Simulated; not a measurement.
# HfN-TaN mixtures: scan of ordered alloys across composition, by script

The task is a scan of ordered alloys across composition, for HfN-TaN mixtures.

Program: an electronic-structure code, driven from Python. Level of theory: DFT PBE, plane waves, PAW. These are calculated values, not measurements.

## 1. The structure

HfN Fm-3m: Symmetry: Fm-3m, No. 225, cubic system. Conventional cell: a = 4.510 Å, b = 4.510 Å, c = 4.510 Å, α = 90.00°, β = 90.00°, γ = 90.00°. Hf (site symmetry m-3m) is surrounded by 6 N at 2.25 Å. N (site symmetry m-3m) has 6 Hf at 2.25 Å as nearest neighbours.

Hf3TaN4 Pm-3m: It takes space group Pm-3m (No. 221, cubic). The conventional cell has a = 4.473 Å, b = 4.473 Å, c = 4.473 Å, α = 90.00°, β = 90.00°, γ = 90.00°. Ta (site symmetry m-3m) is surrounded by 6 N at 2.24 Å. Around Hf (site symmetry 4/mmm) lie 6 N at 2.24 Å. Around N (site symmetry m-3m) lie 6 Hf at 2.24 Å. Only part of the 4 independent sites is listed.

HfTaN2 P4/mmm: Symmetry: P4/mmm, No. 123, tetragonal system. The conventional cell has a = 3.136 Å, b = 3.136 Å, c = 4.435 Å, α = 90.00°, β = 90.00°, γ = 90.00°. Ta (site symmetry 4/mmm) is surrounded by 6 N at 2.22 Å. Hf (site symmetry 4/mmm) is surrounded by 6 N at 2.22 Å. N (site symmetry 4/mmm) has 2 Ta at 2.22 Å and 4 Hf at 2.22 Å as nearest neighbours. Only part of the 4 independent sites is listed.

HfTa3N4 Pm-3m: Symmetry: Pm-3m, No. 221, cubic system. Conventional cell: a = 4.397 Å, b = 4.397 Å, c = 4.397 Å, α = 90.00°, β = 90.00°, γ = 90.00°. Around Ta (site symmetry 4/mmm) lie 6 N at 2.20 Å. Hf (site symmetry m-3m) has 6 N at 2.20 Å as nearest neighbours. N (site symmetry 4/mmm) has 4 Ta at 2.20 Å and 2 Hf at 2.20 Å as nearest neighbours. Only part of the 4 independent sites is listed.

TaN Fm-3m: Symmetry: Fm-3m, No. 225, cubic system. The conventional cell has a = 4.360 Å, b = 4.360 Å, c = 4.360 Å, α = 90.00°, β = 90.00°, γ = 90.00°. Ta (site symmetry m-3m) is surrounded by 6 N at 2.18 Å. Around N (site symmetry m-3m) lie 6 Ta at 2.18 Å.

No structure file is read: the coordinates are typed or built in the script.

## 2. The code

alloy_hfn.py reads:

```python
"""Mixing of Hf and Ta on the rocksalt lattice, after relaxing atoms and volume at fixed cell shape."""

from collections import Counter
import warnings

import dft
import numpy as np


def rocksalt(a_site, b_site, a):
    return (
        dft.Lattice.fcc(a)
        .space_group(225)
        .atom(a_site, (0, 0, 0))
        .atom(b_site, (0.5, 0.5, 0.5))
        .primitive()
    )

A_FIRST, A_LAST = 4.51, 4.36


def compute(name, crystal):
    calc = (
        crystal.calculation()
        .functional("PBE")
        .basis(520)
        .kpoints(spacing=0.3)
        .occupations("fermi_dirac", width=0.05)
        .band_table()
    )
    calc = calc.relax(force_tolerance=0.02, fix_cell=["shape"])
    return calc.run()


def volume_per_atom(outcome):
    return abs(np.linalg.det(outcome.lattice.cell_ang)) / len(outcome.lattice.sites)


def counts(outcome):
    return Counter(site.symbol for site in outcome.lattice.sites)

warnings.simplefilter("ignore", dft.DeckWarning)

# ordered cells: the first k mixed sites take the second element
phases = {}
for k in range(4 + 1):
    a = A_FIRST + (A_LAST - A_FIRST) * k / 4
    cell = rocksalt("Hf", "N", a).conventional().resolved()
    sites = [site.position for site in cell.sites if site.symbol == "Hf"]
    for position in sites[:k]:
        cell = cell.substitution("Ta", at=position, replaces="Hf")
    phases[f"Hf{4 - k}Ta{k}"] = cell.resolved()

done = {}
for name, crystal in phases.items():
    done[name] = compute(name, crystal)
    print(f"{name}: {done[name].report['energy_sigma0_ev']:.4f} eV, {len(done[name].lattice.sites)} atoms")

# x is the share of the second element on the mixed sites; both end members stand on this same lattice
x = {name: counts(o)["Ta"] / (counts(o)["Hf"] + counts(o)["Ta"]) for name, o in done.items()}
first, last = min(x, key=x.get), max(x, key=x.get)
energy = {name: o.report["energy_sigma0_ev"] / len(o.lattice.sites) for name, o in done.items()}
volume = {name: volume_per_atom(o) for name, o in done.items()}
rows = []
for name in sorted(done, key=x.get):
    line = lambda table: (1 - x[name]) * table[first] + x[name] * table[last]
    rows.append((name, x[name], 1000 * (energy[name] - line(energy)), volume[name], 100 * (volume[name] / line(volume) - 1)))
print("      cell       x(Ta)  E_mix (meV/atom)  V (A^3/atom)  excess V (%)")
for row in rows:
    print(f"{str(row[0]):>10}  {row[1]:10.3f}  {row[2]:+16.1f}  {row[3]:12.3f}  {row[4]:+12.2f}")
# a fit of these few cells to Omega x(1 - x); small periodic cells, not a random solution
shape = np.array([row[1] * (1 - row[1]) for row in rows])
print("Omega =", round(float(shape @ [row[2] for row in rows] / (shape @ shape)), 1), "meV/atom")
```

## 3. What the engine is handed

The package turns the script's settings into the engine's input (first run):

```yaml
crystal:
  lattice:
    - [4.51, 0.0, 0.0]
    - [2.761578532077281e-16, 4.51, 0.0]
    - [2.761578532077281e-16, 2.761578532077281e-16, 4.51]
  atoms:
    - { symbol: Hf, position: [0.0, 0.0, 0.0] }
    - { symbol: Hf, position: [0.0, 0.5, 0.5] }
    - { symbol: Hf, position: [0.5, 0.0, 0.5] }
    - { symbol: Hf, position: [0.5, 0.5, 0.0] }
    - { symbol: "N", position: [0.5, 0.5, 0.5] }
    - { symbol: "N", position: [0.0, 0.0, 0.5] }
    - { symbol: "N", position: [0.0, 0.5, 0.0] }
    - { symbol: "N", position: [0.5, 0.0, 0.0] }
basis:
  ecutwfc: 520.0
kpoints:
  mp_grid:
    kspacing: 0.3
hamiltonian:
  xc: pbe
scf:
  occupations:
    method: fermi_dirac
    width: 0.05
relax:
  f_tol: 0.02
  cell:
    fix: [shape]
output:
  eigenvalues: true
```

## 4. Running it

Launch:

```sh
$ python alloy_hfn.py
```

What it wrote:

```text
Hf4Ta0: -64434.6658 eV, 8 atoms
Hf3Ta1: -58643.7335 eV, 8 atoms
Hf2Ta2: -52853.0875 eV, 8 atoms
Hf1Ta3: -47062.5309 eV, 8 atoms
Hf0Ta4: -41271.8290 eV, 8 atoms
      cell       x(Ta)  E_mix (meV/atom)  V (A^3/atom)  excess V (%)
    Hf4Ta0       0.000              +0.0        11.762         +0.00
    Hf3Ta1       0.250             +27.9        11.508         -0.02
    Hf2Ta2       0.500             +20.0        11.245         -0.13
    Hf1Ta3       0.750              +0.9        10.986         -0.19
    Hf0Ta4       1.000              +0.0        10.757         +0.00
Omega = 78.3 meV/atom
```

Wall time 2 min (1 thread of Arm Neoverse V2, shared host); peak memory 0.55 GiB.

Lines on the test bed's own set-up are left out of the output.

## 5. The engine's runs

The 5 runs, in the order started:

| run | system | space group at the end | energy (eV/atom) | final volume (Å³/atom) | SCF cycles in all | CPU time (s) |
| --- | --- | --- | --- | --- | --- | --- |
| 1 | HfN (8 atoms) | Fm-3m | -8054.3332 | 11.76 | 29 | 27 |
| 2 | Hf3TaN4 (8 atoms) | Pm-3m | -7330.4667 | 11.51 | 31 | 24 |
| 3 | HfTaN2 (8 atoms) | P4/mmm | -6606.6359 | 11.24 | 33 | 36 |
| 4 | HfTa3N4 (8 atoms) | Pm-3m | -5882.8164 | 10.99 | 32 | 18 |
| 5 | TaN (8 atoms) | Fm-3m | -5158.9786 | 10.76 | 30 | 14 |

Energies are extrapolated to zero smearing width, as in the script. Totals carry meaning only in balanced differences at one level of theory.

## 6. How the relaxation of run 3 went

Relaxation path:

| step | E - E(step 1) (eV/cell) | largest force component (eV/Å) | pressure (GPa) | volume (Å³) |
| --- | --- | --- | --- | --- |
| 1 | 0.0000 | 0.0000 | 9.66 | 87.23 |
| 2 | -0.0645 | 0.0000 | -3.87 | 91.19 |
| 3 | -0.0796 | 0.0000 | -0.20 | 90.02 |
| 4 | -0.0797 | 0.0000 | 0.00 | 89.96 |
| 5 | -0.0799 | 0.0000 | 0.00 | 89.96 |

Step 1 is the start. Step 5 repeats the geometry before it on a plane-wave basis chosen anew for that cell, so its energy need not be comparable with the rows above.

|  | before | after | change |
| --- | --- | --- | --- |
| a (Å) | 4.435 | 4.481 | +1.0 % |
| b (Å) | 4.435 | 4.481 | +1.0 % |
| c (Å) | 4.435 | 4.481 | +1.0 % |
| volume (Å³/atom) | 10.90 | 11.24 | +3.1 % |
| shortest distance (Å) | 2.217 | 2.240 | +1.0 % |
| space group (0.01 Å) | P4/mmm | P4/mmm | same |

The run keeps the 32 symmetry operations of the start, so it could not have lowered the symmetry.

## 7. The relaxation of run 4, step by step

Step by step:

| step | E - E(step 1) (eV/cell) | largest force component (eV/Å) | pressure (GPa) | volume (Å³) |
| --- | --- | --- | --- | --- |
| 1 | 0.0000 | 0.0000 | 11.08 | 85.04 |
| 2 | -0.0802 | 0.0000 | -4.07 | 89.08 |
| 3 | -0.0956 | 0.0000 | -0.23 | 87.96 |
| 4 | -0.0956 | 0.0000 | 0.00 | 87.89 |
| 5 | -0.0958 | 0.0000 | 0.00 | 87.89 |

Step 1 is the start. Step 5 repeats the geometry before it on a plane-wave basis chosen anew for that cell, so its energy need not be comparable with the rows above.

|  | before | after | change |
| --- | --- | --- | --- |
| a (Å) | 4.397 | 4.446 | +1.1 % |
| b (Å) | 4.397 | 4.446 | +1.1 % |
| c (Å) | 4.397 | 4.446 | +1.1 % |
| volume (Å³/atom) | 10.63 | 10.99 | +3.4 % |
| shortest distance (Å) | 2.199 | 2.223 | +1.1 % |
| space group (0.01 Å) | Pm-3m | Pm-3m | same |

Forces and stress were held to the start's 48 operations: a distortion of lower symmetry was not tested.

## 8. Results

| quantity | value |
| --- | --- |
| runs compared | 5 |
| HfN (run 1): relaxed volume, space group | 11.76 Å³/atom, Fm-3m |
| Hf3TaN4 (run 2): relaxed volume, space group | 11.51 Å³/atom, Pm-3m |
| HfTaN2 (run 3): relaxed volume, space group | 11.24 Å³/atom, P4/mmm |
| HfTa3N4 (run 4): relaxed volume, space group | 10.99 Å³/atom, Pm-3m |
| TaN (run 5): relaxed volume, space group | 10.76 Å³/atom, Fm-3m |

What this shows: By relaxed volume an atom the order is TaN (run 5) < HfTa3N4 (run 4) < HfTaN2 (run 3) < Hf3TaN4 (run 2) < HfN (run 1). In run 3, the volume grew by 3.1 % over 3 moves, and the space group stayed P4/mmm. In run 4, over 3 moves the cell grew by 3.4 % in volume, and the space group stayed Pm-3m. Caveats:
- The run is spin-unpolarised.
- For the metals among these cells the mesh is coarse, so their volumes and pressures are rough.
- Atoms and volume are relaxed with the cell's shape held, which in cells of lower than cubic symmetry can hide stresses and shift volumes.
- Spin-orbit coupling, which matters for elements this heavy, is left out.
- These are small ordered cells, with both end members on the same lattice, which need not be their own; they aren't random solutions. Differences under about 40 meV an atom lie within the error of mesh and functional.
- The cells are prototypes set up for this calculation and needn't exist.
